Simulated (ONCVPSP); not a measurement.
# Pseudopotential generation for N: ONCV, PBE

Do these settings give a usable potential? It is generated, then checked for transferability, scattering, ghosts and hardness.

Program: ONCVPSP 4.0.1.1 (patched build). Reference atom: PBE, scalar-relativistic, spherical and spin-unpolarised. All values are calculated.

**1. The design**

The settings as typed:

| Property | Result |
| --- | --- |
| element | nitrogen (N, Z = 7) |
| type | optimised norm-conserving Vanderbilt (ONCV) |
| frozen core | [He] |
| valence charge | 5 |
| reference configuration | 2s2 2p2 (charge +1) |
| partial waves | 2s: rc 0.95 bohr, ncon 4, nbas 7, qcut 6.6 1/bohr, 2 projectors, debl 2.6 Ha; 2p: rc 2.25 bohr, ncon 4, nbas 8, qcut 6.8 1/bohr, 2 projectors, debl 3 Ha; d scattering state at 0.04 Ha: rc 1.80 bohr, ncon 3, nbas 7, qcut 6.3 1/bohr, 2 projectors, debl 1.8 Ha |
| local potential | polynomial inside 0.85 bohr (lpopt 5, dvloc0 1 Ha) |
| core correction | polynomial model core, fcfact 0.65 |

The outer shells as boxes (Hund's rule for the drawing; the calculation is spin-unpolarised):

```
[He] core
2s [↑↓]
2p [↑ ][↑ ][  ]
```

The nodes and maxima of the atom's own shells, from an earlier all-electron run, set the scale for the radii.

All-electron outer shells of the reference configuration (PBE, scalar-relativistic, ld1.x):

| shell | level (eV) | outermost node (bohr) | outermost maximum (bohr) |
| --- | --- | --- | --- |
| 1s | -401.68 | – | 0.15 |
| 2s | -32.46 | 0.32 | 0.99 |
| 2p | -20.69 | – | 0.92 |

**2. Generating the potential**

File N.dat:

```
# ATOM AND REFERENCE CONFIGURATION
# atsym  z   nc   nv     iexc    psfile
  N 7.00    1    2        4      upf
#
#   n    l    f
    1    0    2.00
    2    0    2.00
    2    1    2.00
#
# PSEUDOPOTENTIAL AND OPTIMIZATION
# lmax
    2
#
#   l,   rc,      ep,       ncon, nbas, qcut
    0    0.95    0.00    4    7    6.60
    1    2.25    0.00    4    8    6.80
    2    1.80    0.04    3    7    6.30
#
# LOCAL POTENTIAL
# lloc, lpopt,  rc(5),   dvloc0
    4    5    0.85    1.00
#
# VANDERBILT-KLEINMAN-BYLANDER PROJECTORs
# l, nproj, debl
    0    2    2.60
    1    2    3.00
    2    2    1.80
#
# MODEL CORE CHARGE
# icmod, fcfact, rcfact
    1    0.65    0.00
#
# LOG DERIVATIVE ANALYSIS
# epsh1, epsh2, depsh
   -3.00    5.00    0.02
#
# OUTPUT GRID
# rlmax, drl
    6.00    0.01
#
# TEST CONFIGURATIONS
# ncnf
    4
# nvcnf
#   n    l    f
    2
    2    0    2.00
    2    1    3.00
#
    2
    2    0    2.00
    2    1    1.00
#
    2
    2    0    2.00
    2    1    0.00
#
    2
    2    0    1.00
    2    1    3.00
#
```

Run with:

```console
oncvpsp.x < N.dat > N.out
```

What the program wrote to N.out (without the consistency checks and plot data):

```text
ONCVPSP  (Optimized Norm-Conservinng Vanderbilt PSeudopotential)
scalar-relativistic version 4.0.1.1, modified

#   n    l    f        energy (Ha)
    1    0    2.00    -1.4761442E+01
    2    0    2.00    -1.1929640E+00
    2    1    2.00    -7.6027961E-01

Reference configufation results
  iterations    22
  all-electron total energy (Ha)   -5.39535657D+01

Begin loop to  construct optimized pseudo wave functions
and semi-local pseudopoentials for all angular momenta

   Wellstate for l =  0  n =  4
     eigenvalue =   1.4070
     asymptotic potential =   1.9070
     half-point radius =  3.3588

Calculating optimized projector #   1

 for l=   0

    Fraction of norm inside rc  0.320769
    Optimizing pswf for qcut=   6.61 a_B^-1,  ecut=  21.86 Ha
    Residual kinetic energy error=  4.67D-03 Ha

    Energy error per electron        Cutoff
         Ha          eV             Ha
         0.01000     0.27211       18.30
         0.00100     0.02721       53.67
         0.00010     0.00272      122.56
         0.00001     0.00027      144.39

Calculating optimized projector #   2

 for l=   0

    Fraction of norm inside rc  0.054778
    Optimizing pswf for qcut=   6.61 a_B^-1,  ecut=  21.86 Ha
    Residual kinetic energy error=  2.12D-03 Ha

    Energy error per electron        Cutoff
         Ha          eV             Ha
         0.01000     0.27211       14.88
         0.00100     0.02721       25.21
         0.00010     0.00272       95.34
         0.00001     0.00027      185.78

   Wellstate for l =  1  n =  5
     eigenvalue =   2.2397
     asymptotic potential =   2.7397
     half-point radius =  4.2273

Calculating optimized projector #   1

 for l=   1

    Fraction of norm inside rc  0.917815
    Optimizing pswf for qcut=   6.80 a_B^-1,  ecut=  23.09 Ha
    Residual kinetic energy error=  1.08D-07 Ha

    Energy error per electron        Cutoff
         Ha          eV             Ha
         0.01000     0.27211       11.55
         0.00100     0.02721       14.92
         0.00010     0.00272       17.58
         0.00001     0.00027       19.59

Calculating optimized projector #   2

 for l=   1

    Fraction of norm inside rc  0.171257
    Optimizing pswf for qcut=   6.80 a_B^-1,  ecut=  23.09 Ha
    Residual kinetic energy error=  8.14D-06 Ha

    Energy error per electron        Cutoff
         Ha          eV             Ha
         0.01000     0.27211       14.17
         0.00100     0.02721       17.74
         0.00010     0.00272       20.37
         0.00001     0.00027       23.61

   Wellstate for l =  2  n =  3
     eigenvalue =   0.0400
     asymptotic potential =   0.5400
     half-point radius =  6.4569

   Wellstate for l =  2  n =  5
     eigenvalue =   1.8400
     asymptotic potential =   2.3400
     half-point radius =  4.4452

Calculating optimized projector #   1

 for l=   2

    Fraction of norm inside rc  0.046366
    Optimizing pswf for qcut=   6.30 a_B^-1,  ecut=  19.83 Ha
    Residual kinetic energy error=  4.08D-07 Ha

    Energy error per electron        Cutoff
         Ha          eV             Ha
         0.01000     0.27211        2.83
         0.00100     0.02721        6.92
         0.00010     0.00272       11.46
         0.00001     0.00027       15.33

Calculating optimized projector #   2

 for l=   2

    Fraction of norm inside rc  0.152588
    Optimizing pswf for qcut=   6.30 a_B^-1,  ecut=  19.83 Ha
    Residual kinetic energy error=  3.42D-05 Ha

    Energy error per electron        Cutoff
         Ha          eV             Ha
         0.01000     0.27211        9.45
         0.00100     0.02721       14.19
         0.00010     0.00272       18.24
         0.00001     0.00027       27.59

Construct Vanderbilt / Kleinmman-Bylander projectors

B matrix Hermiticity error, ll=   0
   1   2   -1.1306E-04

  Orthonormal projector coefficients  1.1242E+01  3.3782E+00

B matrix Hermiticity error, ll=   1
   1   2    4.9374E-05

  Orthonormal projector coefficients -1.4319E+00 -8.2720E-01

B matrix Hermiticity error, ll=   2
   1   2   -1.6467E-05

  Orthonormal projector coefficients -1.6048E+00 -7.9843E-01

Model core correction analysis
  based on d2Exc/dn_idn_j

d2excae - all-electron derivatives

   -6.123554D-02   -5.449339D-02
   -5.434890D-02   -5.319046D-02

d2excps - pseudofunction derivatives with no core correction

   -6.029793D-02   -5.699728D-02
   -5.684971D-02   -5.480948D-02

rms 2nd derivative error    2.001489E-03

Polynomial model core charge

d2excps - pseudofunction derivatives with core correction

   -5.850770D-02   -5.635343D-02
   -5.620511D-02   -5.437246D-02

rms 2nd derivative error    1.983905E-03

Pseudoatom total energy   -9.061533

Diagnostic tests using Vanderbilt-Kleinman-Bylander pseudopotentials
  1 or more projectors used as specified by nproj input data

   l    rcore       rmatch      e in        delta e   norm test  slope test

   0   0.9502639   0.9791160  -1.1929640  -0.0000124   1.0000433   0.9995511
   0   0.9502639   0.9791160   1.4070360   0.0000174   1.0001978   1.0001978

   1   2.2623066   2.3309951  -0.7602796  -0.0000004   1.0000175   1.0000203
   1   2.2623066   2.3309951   2.2397204   0.0000010   1.0000308   1.0000308

   2   1.8023046   1.8570265   0.0400000  -0.0000169   1.0000245   1.0000245
   2   1.8023046   1.8570265   1.8400000   0.0000082   1.0001161   1.0001161

 Testing for bound ghosts
   n   l    E NL Schr. Eq   E Basis Diag.   E Cutoff

   1   0       -1.192976       -1.153885    206.50

   2   1       -0.760280       -0.760262     59.28

   3   2       -0.070489        0.096483     78.54

 Testing for highly-localized positive-energy ghosts
       l    <radius>/rc     E Basis Diag.   E Cutoff

Test configuration 0

   n   l     f        eae           eps        diff
   1   0  2.0000  -14.76144207
   2   0  2.0000   -1.19296401   -1.19297643   -1.24D-05
   2   1  2.0000   -0.76027961   -0.76028001   -3.98D-07

    Total energies and differences
      AE_ref= -5.39535657D+01  AE_tst= -5.39535657D+01  dif=  0.00D+00
      PS_ref= -9.06153316D+00  PS_tst= -9.06153316D+00  dif=  0.00D+00
      PSP excitation error=  0.00D+00

Test configuration 1

   n   l     f        eae           eps        diff
   1   0  2.0000  -14.13822183
   2   0  2.0000   -0.68290674   -0.68169570    1.21D-03
   2   1  3.0000   -0.26054783   -0.26471417   -4.17D-03

    Total energies and differences
      AE_ref= -5.39535657D+01  AE_tst= -5.44530351D+01  dif= -4.99D-01
      PS_ref= -9.06153316D+00  PS_tst= -9.56434296D+00  dif= -5.03D-01
      PSP excitation error=  3.34D-03

Test configuration 2

   n   l     f        eae           eps        diff
   1   0  2.0000  -15.57681778
   2   0  2.0000   -1.80659260   -1.79636784    1.02D-02
   2   1  1.0000   -1.37852229   -1.35380283    2.47D-02

    Total energies and differences
      AE_ref= -5.39535657D+01  AE_tst= -5.28932188D+01  dif=  1.06D+00
      PS_ref= -9.06153316D+00  PS_tst= -8.01134716D+00  dif=  1.05D+00
      PSP excitation error=  1.02D-02

Test configuration 3

   n   l     f        eae           eps        diff
   1   0  2.0000  -16.56788995
   2   0  2.0000   -2.50354763   -2.46444040    3.91D-02

    Total energies and differences
      AE_ref= -5.39535657D+01  AE_tst= -5.11629894D+01  dif=  2.79D+00
      PS_ref= -9.06153316D+00  PS_tst= -6.33076216D+00  dif=  2.73D+00
      PSP excitation error=  5.98D-02

Test configuration 4

   n   l     f        eae           eps        diff
   1   0  2.0000  -14.76836705
   2   0  1.0000   -1.19709704   -1.20604010   -8.94D-03
   2   1  3.0000   -0.76390853   -0.77261964   -8.71D-03

    Total energies and differences
      AE_ref= -5.39535657D+01  AE_tst= -5.35206244D+01  dif=  4.33D-01
      PS_ref= -9.06153316D+00  PS_tst= -8.62847003D+00  dif=  4.33D-01
      PSP excitation error= -1.22D-04
```

It took 3.9 s on 1 thread of Neoverse-N1, shared host.

All-electron and pseudo partial waves u(r) = r·R(r), from the program's wave files:

```
r (bohr)    2s AE   2s PS
   0.113  -0.4090  0.0901
   0.225  -0.2507  0.1974
   0.338   0.0571  0.3223
   0.450   0.3541  0.4588
   0.563   0.5936  0.6104
   0.675   0.7621  0.7569
   0.788   0.8672  0.8652
   0.900   0.9182  0.9181
   1.013   0.9281  0.9281
   1.125   0.9082  0.9082
   1.238   0.8676  0.8676
   1.350   0.8144  0.8144
   1.463   0.7534  0.7534
   1.575   0.6897  0.6897
   1.688   0.6253  0.6252
   1.800   0.5631  0.5631
   1.913   0.5036  0.5036
   2.025   0.4486  0.4485
   2.138   0.3974  0.3974
   2.250   0.3511  0.3511
   2.363   0.3090  0.3090
   2.475   0.2714  0.2714
   2.588   0.2376  0.2376
   2.700   0.2077  0.2077
   2.813   0.1811  0.1810
   2.925   0.1577  0.1577
```

Densities times 4π (e/bohr³); a dash where the program caps the true core:

```
r (bohr)  pseudo valence  true core  model core
   0.113           1.436          –       50.01
   0.338               3      26.32       20.04
   0.563           4.475      1.506       1.506
   0.788           4.622    0.09386     0.09386
   1.013           3.317   0.006156    0.006156
   1.238           1.957  0.0004183   0.0004183
   1.463           1.049  2.924e-05   2.924e-05
   1.688          0.5457  2.091e-06   2.091e-06
   1.913          0.2849      2e-07       2e-07
   2.138          0.1503          0           0
   2.363          0.0796          0           0
   2.588          0.0423          0           0
   2.813         0.02256          0           0
```

**3. The configuration tests of the same run**

Energies count from the reference configuration 2s2 2p2; the error is all-electron less pseudo.

```csv
valence configuration,charge,ΔE all-electron (eV),error AE − PS (meV)
2s2 2p3,0,-13.591,+91
2s2 2p1,+2,28.855,+278
2s2 2p0,+3,75.935,+1627
2s1 2p3,+1,11.781,-3.3
```

**4. Logarithmic derivatives**

Taken from the files of the generation run. The phase is arctan(r·R′/R) of the radial function R, unwrapped, with energies in Ha. A pole is an energy at which the radial function vanishes at the test radius. The pseudo phase is shifted by a multiple of π to meet the all-electron one at the reference energy. Levels narrower than the energy grid can be missing from the poles. The last column is the largest difference on the grid between −0.5 and +0.5 Ha.

```tsv
channel	radius (bohr)	reference (Ha)	poles AE	poles PS	window around the reference with phases within 0.05 rad (Ha)	largest difference near zero (rad)
s	0.96	-1.19	none	none	the whole range	0.000
p	2.29	-0.76	-0.59, 2.39	-0.59, 2.39	below 4.0	0.014
d	1.82	0.04	2.68	2.68	below 4.8	0.000
```

Phases (rad) along the scan:

```csv
E (Ha),p AE,p PS,d AE,d PS
-2.98,1.327,1.327,1.290,1.290
-2.54,1.294,1.294,1.262,1.262
-2.10,1.243,1.243,1.226,1.225
-1.66,1.147,1.148,1.175,1.175
-1.22,0.851,0.852,1.099,1.099
-0.78,-1.181,-1.181,0.976,0.976
-0.34,-1.806,-1.805,0.745,0.745
0.10,-2.236,-2.230,0.255,0.255
0.54,-3.450,-3.433,-0.514,-0.514
0.98,-4.274,-4.271,-1.032,-1.032
1.42,-4.513,-4.512,-1.280,-1.280
1.86,-4.625,-4.625,-1.417,-1.417
2.30,-4.699,-4.699,-1.508,-1.508
2.74,-4.763,-4.763,-1.579,-1.579
3.18,-4.836,-4.834,-1.646,-1.647
3.62,-4.953,-4.942,-1.722,-1.724
4.06,-5.272,-5.199,-1.829,-1.834
4.50,-6.724,-6.336,-2.030,-2.048
4.94,-7.482,-7.374,-2.590,-2.685
```

**5. Convergence and ghost test**

From the same output: the cutoffs (Ha) at which the residual kinetic energy of the hardest occupied pseudo-wave falls to 1 and 0.1 mHa per electron are 54 Ha and 123 Ha.

The program's own ghost test: no bound ghost flagged; no localised positive-energy state flagged.

Cutoff (Ha) at which the first wave of each channel reaches a given error (Ha per electron):

```
  error      s     p     d
1.0e-02   18.3  11.6   2.8
3.2e-03   24.1  13.3   4.8
1.0e-03   53.7  14.9   6.9
3.2e-04  106.3  16.3   9.3
1.0e-04  122.6  17.6  11.5
3.2e-05  134.4  18.6  13.5
1.0e-05  144.4  19.6  15.3
```

**6. Results**

| quantity | value |
| --- | --- |
| cutoffs for 1 and 0.1 mHa per electron, occupied waves | 54 Ha and 123 Ha |
| bound ghosts | none found |
| GHOST(+) flags | none at low energy |
| largest test error (AE − PS) | +1627 meV, for 2s2 2p0 |
| largest phase difference near zero energy, channels read | 0.014 rad |
| rms error of d²Exc/dn², without and with the model core | 2.00 and 1.98 mHa |

**Reading.** The worst unpolarised test, 2s2 2p0, is off by 1627 meV on 75.9 eV; by total energies transferability rates as poor. That test lies far up in energy; among those under 40 eV, nearer to bonding, the largest error is 278 meV. The potential is hard: the looser tolerance needs 54 Ha. At the looser tolerance the 2s wave is the slowest; 2p needs 15 Ha. It is free of bound ghosts as far as tested. Near zero energy the phases of the channels with partial waves agree within 0.014 rad.
